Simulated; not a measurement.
# Monolayer SnCF2 (chair type, a generated structure): relaxation and tunnelling images, part 2 of 3

Aim: relax monolayer SnCF2 (chair type, a generated structure), then simulate its STM images at several biases.

DFT PBE+D3(BJ), scalar-relativistic, plane waves, PAW.

## (4) Relaxing the atoms

File input.yaml:

```yaml
crystal:
  lattice:
    - [3.6969032599, 0.0, 0.0]
    - [-1.84845163, 3.2016121384, 0.0]
    - [0.0, 0.0, 21.9793960634]
  atoms:
    - { symbol: C, position: [0.3333333333, 0.6666666667, 0.5259428627] }
    - { symbol: Sn, position: [0.6666666667, 0.3333333333, 0.4970689283] }
    - { symbol: F, position: [0.3333333333, 0.6666666667, 0.5905256007] }
    - { symbol: F, position: [0.6666666667, 0.3333333333, 0.4094743993] }
basis:
  ecutwfc: 600.0
  fft_grid_basis: typed
kpoints:
  mp_grid: { grid: [9, 9, 1] }
hamiltonian:
  xc: pbe
  dispersion: d3bj
  pseudopotentials: { kind: paw }
scf:
  occupations: { method: gaussian, width: 0.05 }
output:
  forces: true
  eigenvalues: true
efield:
  axis: 3
  dipole_correction: true
  ramp_width: 0.04
relax:
  adjacent_minimum: "off"
  f_tol: 0.04
  max_steps: 40
```

On the command line:

```sh
$ dft run input.yaml --threads 1 --pin off --max-ram 2211MiB --backend cpu --events-out ev --progress --plain --runs-dir out
```

Log:

```text
Warning: RAYON_NUM_THREADS=1 ignored (pool sized by the plan → 1); use --threads N
Engine: dft, aarch64-unknown-linux-gnu
Pseudopotentials: kind: paw
Pseudopotential: C, paw, valence charge 4, recommended cutoff 420 eV (normal), C.paw
Pseudopotential: Sn, paw, valence charge 14, recommended cutoff 420 eV (normal), Sn.paw
Pseudopotential: F, paw, valence charge 7, recommended cutoff 420 eV (normal), F.paw
Functional definition: PBE
  parameter kappa = 0.804
  parameter beta = 0.06672455060314922
  exchange = pbe_x(kappa = kappa, mu = beta*pi^2/3)
  correlation = pbe_c(beta = beta)
Crystal: 4 atoms, lattice volume = 260.149 Å³
Basis set: ecut = 600 eV, 8745 PW (Γ), exchange–correlation on 60×60×360 points (8 copies of the dense FFT grid, shifted against one another)
Bands: 20, of which v1, the nominal top of the filled ones, is band 16 counted from 1 (15 counted from 0)
Symmetry: 6 space group operations
Space group: P3m1 (ITA 156), of the structure as read, at distance tolerance 6.4e-5 Å
k-points: 12 of 81 (time reversal used)
Non-local potential: C, projectors of the file, l = 0: 2, l = 1: 2, l = 2: 1
Non-local potential: Sn, projectors of the file, l = 0: 2, l = 1: 2, l = 2: 2, l = 3: 2
Non-local potential: F, projectors of the file, l = 0: 2, l = 1: 2, l = 2: 1
PAW form: soft (Blöchl's): semilocal exchange-correlation on the pseudo side does not see the compensation charge
PAW one-centre angular grid: C, 110 points (default); XC on 64 Gauss nodes
PAW one-centre angular grid: Sn, 590 points (default); XC on 64 Gauss nodes
PAW one-centre angular grid: F, 110 points (default); XC on 64 Gauss nodes
Initial density: superposition of atomic densities (neutral atoms: chi_scale 0, normalization atom), corrected by the library's trained network
Initial wavefunctions: pseudopotential atomic-orbital guess
Functional: x = pbe(κ = 0.804, μ = 0.2195149727645171), c = pbe(β = 0.06672455060314922)
SCF iter   1: F=—  HF=-7889.599708 eV  |F-HF|=—  |Δ(HF+E_count)|=         —  Δρ=5.29e-3  dr2=1.72e-1  ethr=1.77e-3  p=0.227 e·Å  D=1.58e-1 V/Å  ΔV_dip=-3.47 eV  dr2_dipole=3.04e-2  V_vac-E_F(+/−)=4.91/8.38 eV  ⟨swp⟩=7.7  Hψ=1486  notcnv=0
efield: sawtooth ramp at fractional position 0.9800 (placed from the atoms, in the widest stretch of the axis that holds none; the zero of the levels goes with the place), width 0.0400; the density the first Hamiltonian is built on has a dipole p = 0.227 e·Å; the dipole correction subtracts the counter field D = 1.58e-1 V/Å, which shifts the + side's vacuum level by -3.47 eV against the − side's; the planar-averaged density in the ramp window peaks in size at 2.7e-6 e/Å³
preconditioner: auto → none  [insulator: Δε(μ)=1.210 eV  Ē_g=16.289 eV  σ=0.050 eV  W_gap=1.00  n_scr=12 (ndim 8)  ℏωp=12.6 eV  f_vac=0.730  D(μ)=0.00/eV (n_scr^D=0)  ε∞_Penn≈1.6]
SCF iter   2: F=—  HF=-7889.640317 eV  |F-HF|=—  |Δ(HF+E_count)|=   4.06e-2  Δρ=9.50e-3  dr2=3.72e-1  ethr=5.37e-4  p=0.079 e·Å  D=5.49e-2 V/Å  ΔV_dip=-1.21 eV  dr2_dipole=4.96e-2  V_vac-E_F(+/−)=5.82/7.03 eV  ⟨swp⟩=4.2  Hψ=623  notcnv=0
SCF iter   3: F=—  HF=-7889.566325 eV  |F-HF|=—  |Δ(HF+E_count)|=   7.40e-2  Δρ=3.02e-3  dr2=2.92e-2  ethr=5.37e-4  p=0.137 e·Å  D=9.50e-2 V/Å  ΔV_dip=-2.09 eV  dr2_dipole=3.15e-3  V_vac-E_F(+/−)=5.50/7.59 eV  ⟨swp⟩=3.4  Hψ=449  notcnv=0
SCF iter   4: F=—  HF=-7889.561490 eV  |F-HF|=—  |Δ(HF+E_count)|=   4.84e-3  Δρ=4.55e-4  dr2=3.80e-4  ethr=9.13e-5  p=0.153 e·Å  D=1.06e-1 V/Å  ΔV_dip=-2.33 eV  dr2_dipole=2.66e-7  V_vac-E_F(+/−)=5.43/7.76 eV  ⟨swp⟩=3.4  Hψ=444  notcnv=0
SCF iter   5: F=—  HF=-7889.561586 eV  |F-HF|=—  |Δ(HF+E_count)|=   9.55e-5  Δρ=1.45e-4  dr2=3.51e-5  ethr=1.19e-6  p=0.151 e·Å  D=1.05e-1 V/Å  ΔV_dip=-2.30 eV  dr2_dipole=2.82e-9  V_vac-E_F(+/−)=5.46/7.76 eV  ⟨swp⟩=2.2  Hψ=469  notcnv=0
SCF iter   6: F=-7889.561608 eV  HF=-7889.561606 eV  |F-HF|=1.67e-6  |Δ(HF+E_count)|=   2.04e-5  Δρ=6.06e-5  dr2=6.31e-6  ethr=1.10e-7  p=0.150 e·Å  D=1.04e-1 V/Å  ΔV_dip=-2.30 eV  dr2_dipole=5.09e-8  V_vac-E_F(+/−)=5.46/7.75 eV  ⟨swp⟩=10.8  Hψ=1279  notcnv=0
SCF 1 converged in 6 iterations: F = -7889.561608 eV  dr2 = 6.31e-6
relax step   1: F+E_penalty+E_count = -7889.56160797 eV  Δ(F+E_penalty+E_count) = +0.000e0 eV  max|allowed force component| = 2.156e-3 eV/Å  Δτ_max = 0.0000 Å  (6 SCF iters, dr2 threshold 4.00e-5 eV, accepted)
Initial density: handed on by an earlier stage of this run
Initial wavefunctions: those handed on with the density
iter 1 solved again at ethr=1.91e-8 eV; its pass at ethr=3.10e-3 eV (dr2=6.10e-6 eV) is discarded
SCF iter   1: F=—  HF=-7889.561510 eV  |F-HF|=—  |Δ(HF+E_count)|=         —  Δρ=5.98e-5  dr2=6.10e-6  ethr=1.91e-8  p=0.150 e·Å  D=1.04e-1 V/Å  ΔV_dip=-2.30 eV  dr2_dipole=4.25e-8  V_vac-E_F(+/−)=5.46/7.75 eV  ⟨swp⟩=1.0  Hψ=768  notcnv=0
efield: sawtooth ramp at fractional position 0.9800 (handed on by an earlier solve), width 0.0400; the density the first Hamiltonian is built on has a dipole p = 0.150 e·Å; the dipole correction subtracts the counter field D = 1.04e-1 V/Å, which shifts the + side's vacuum level by -2.30 eV against the − side's; the planar-averaged density in the ramp window peaks in size at 7.2e-8 e/Å³
preconditioner: auto → none  [insulator: Δε(μ)=1.159 eV  Ē_g=17.247 eV  σ=0.050 eV  W_gap=1.00  n_scr=12 (ndim 8)  ℏωp=13.0 eV  f_vac=0.733  D(μ)=0.00/eV (n_scr^D=0)  ε∞_Penn≈1.6]
SCF iter   2: F=—  HF=-7889.561610 eV  |F-HF|=—  |Δ(HF+E_count)|=   1.01e-4  Δρ=4.18e-5  dr2=3.91e-6  ethr=1.91e-8  p=0.150 e·Å  D=1.05e-1 V/Å  ΔV_dip=-2.30 eV  dr2_dipole=1.32e-7  V_vac-E_F(+/−)=5.46/7.76 eV  ⟨swp⟩=2.0  Hψ=432  notcnv=0
SCF iter   3: F=—  HF=-7889.561610 eV  |F-HF|=—  |Δ(HF+E_count)|=   1.64e-7  Δρ=1.46e-5  dr2=3.14e-7  ethr=1.22e-8  p=0.150 e·Å  D=1.04e-1 V/Å  ΔV_dip=-2.30 eV  dr2_dipole=9.79e-9  V_vac-E_F(+/−)=5.46/7.75 eV  ⟨swp⟩=2.0  Hψ=328  notcnv=0
SCF iter   4: F=—  HF=-7889.561611 eV  |F-HF|=—  |Δ(HF+E_count)|=   1.39e-6  Δρ=9.30e-6  dr2=1.99e-7  ethr=3.13e-10  p=0.150 e·Å  D=1.05e-1 V/Å  ΔV_dip=-2.30 eV  dr2_dipole=2.54e-8  V_vac-E_F(+/−)=5.46/7.76 eV  ⟨swp⟩=10.8  Hψ=1235  notcnv=0
iter 5 did not close the SCF: its close was put off until two iterations running show no level that it waits for move by more than its bar (scf_convergence_deferred on its scf_iter line)
SCF iter   5: F=-7889.561612 eV  HF=-7889.561612 eV  |F-HF|=4.75e-8  |Δ(HF+E_count)|=   4.66e-7  Δρ=1.81e-6  dr2=5.29e-9  ethr=3.13e-10  p=0.150 e·Å  D=1.04e-1 V/Å  ΔV_dip=-2.30 eV  dr2_dipole=7.52e-11  V_vac-E_F(+/−)=5.46/7.75 eV  ⟨swp⟩=6.8  Hψ=1198  notcnv=0
iter 6 did not close the SCF: its close was put off until two iterations running show no level that it waits for move by more than its bar (scf_convergence_deferred on its scf_iter line)
SCF iter   6: F=-7889.561612 eV  HF=-7889.561612 eV  |F-HF|=1.83e-9  |Δ(HF+E_count)|=   4.82e-8  Δρ=5.43e-7  dr2=4.94e-10  ethr=1.65e-11  p=0.150 e·Å  D=1.04e-1 V/Å  ΔV_dip=-2.30 eV  dr2_dipole=2.07e-12  V_vac-E_F(+/−)=5.46/7.75 eV  ⟨swp⟩=4.4  Hψ=952  notcnv=0
SCF iter   7: F=-7889.561612 eV  HF=-7889.561612 eV  |F-HF|=1.90e-10  |Δ(HF+E_count)|=   1.81e-9  Δρ=1.83e-7  dr2=5.08e-11  ethr=1.55e-12  p=0.150 e·Å  D=1.04e-1 V/Å  ΔV_dip=-2.30 eV  dr2_dipole=3.30e-14  V_vac-E_F(+/−)=5.46/7.75 eV  ⟨swp⟩=1.6  Hψ=700  notcnv=0
SCF 2 converged in 7 iterations: F = -7889.561612 eV  dr2 = 5.08e-11
relax step   2: F+E_penalty+E_count = -7889.56161188 eV  Δ(F+E_penalty+E_count) = -3.910e-6 eV  max|allowed force component| = 1.228e-3 eV/Å  Δτ_max = 0.0000 Å  (7 SCF iters, accepted)
SCF converged after 7 iterations
Free energy (F): -7889.561612 eV
Harris-Foulkes:  -7889.561612 eV  (|F-HF|=1.90e-10)
Internal energy: -7889.561612 eV  (E = F + TS)
E sigma→0 (E₀):  -7889.561612 eV
Fermi energy:    -3.587883 eV
Dipole field:    D = 0.104491 V/Å  (p = 0.150224 e·Å, saw-weighted, corrected)
Work function:   Φ+ = 5.4581 eV   Φ− = 7.7547 eV
Levels:          The Fermi level and band energies are counted from a zero that moves with the ramp; work functions are not
--- Per-component energies (eV) ---
  E_band       = -527.597921
  E_kinetic    = 683.417822
  E_local      = -20023.411407  (includes V_loc(G=0)·N_el)
  E_nonlocal   = 142.502111
  E_hartree    = 9762.743415
  E_xc         = -586.141850
  E_vxc        = -355.134127  (∫ρ·V_xc dr)
  E_paw        = -4640.425967  (= ΣΔE_a)
  E_vpaw       = -500.331605  (= ΣTr[D̂ρ^β])
  E_aug_tail   = 0.000845  (compensation charges beyond the density's cutoff)
  E_efield     = 0.007849  (sawtooth field / dipole correction)
  E_vefield    = -0.128386  (∫n·V_field dr)
  E_ewald      = 6772.075419
  E_disp       = -0.329850  (pairwise vdW)
  E_smearing   = -0.000000  (= −TS)
  E_closure    = -0.000000  (closes the sum)
  Σ components = -7889.561612   (vs F -7889.561612, Δ=0.00e0)
--- Forces (eV/Å), atoms counted from 1 ---
  atom   1  C     -0.00000000    -0.00000000    -0.00122792
  atom   2  Sn     0.00000000     0.00000000    -0.00014400
  atom   3  F      0.00000000     0.00000000     0.00118814
  atom   4  F      0.00000000     0.00000000     0.00018245
  max |Σ_I F_I| component: 1.33e-6 eV/Å
--- Band table (eV; the first three rows and the last of 12) ---
  k-point 0: bands = ["-29.3123", "-26.9669", "-25.1716", "-25.1716", "-25.1007", "-25.1007", "-24.4603", "-16.1850", "-11.8733", "-9.7193", "-9.7193", "-8.2784", "-6.9238", "-6.9238", "-4.1680", "-4.1680", "-3.0093", "-1.9621", "1.5390", "2.1805"]
  k-point 1: bands = ["-29.3087", "-26.9640", "-25.1740", "-25.1642", "-25.1032", "-25.0993", "-24.4494", "-16.0806", "-11.8668", "-9.8118", "-9.7485", "-8.3040", "-6.9944", "-6.9429", "-5.0155", "-4.3374", "-2.2711", "-1.7664", "1.6118", "1.8518"]
  k-point 2: bands = ["-29.2995", "-26.9566", "-25.1799", "-25.1488", "-25.1098", "-25.0924", "-24.4216", "-15.7829", "-11.8633", "-10.0466", "-9.8238", "-8.4550", "-7.1673", "-6.9927", "-6.0962", "-4.7034", "-1.5308", "-1.2333", "1.2557", "2.3649"]
  k-point 11: bands = ["-29.2774", "-26.9387", "-25.1710", "-25.1481", "-25.1027", "-25.0841", "-24.3582", "-14.7543", "-11.8713", "-10.5233", "-10.3028", "-9.2788", "-7.6422", "-7.0936", "-7.0747", "-6.3197", "0.5472", "1.5545", "1.9219", "1.9994"]
--- Relaxed structure (2 steps of the walk, 2 accepted, 0 SCFs on fresh bases) ---
  F+E_penalty+E_count = -7889.56161188 eV   max|allowed force component| = 1.228e-3 eV/Å
  atoms:
    - { symbol: C, position: [0.3333333333333333, 0.6666666666666666, 0.5259428627] }
    - { symbol: Sn, position: [0.6666666666666666, 0.3333333333333333, 0.4970689283] }
    - { symbol: F, position: [0.3333333333333333, 0.6666666666666666, 0.5905256007] }
    - { symbol: F, position: [0.6666666666666666, 0.3333333333333333, 0.40947439929999996] }
```

It took 48 s on 1 thread of Arm Neoverse N1, shared host; peak memory 0.51 GiB.

Step by step:

| step | energy from step 1 (eV/cell) | largest force component (eV/Å) |
| --- | --- | --- |
| 1 | 0.0000 | 0.0022 |
| 2 | 0.0000 | 0.0012 |

Step 1 is the start.

Read from this run: gap on the mesh 1.16 eV; dipole along +c 0.150 e·Å per cell.

(Continued in part 3 of 3.)
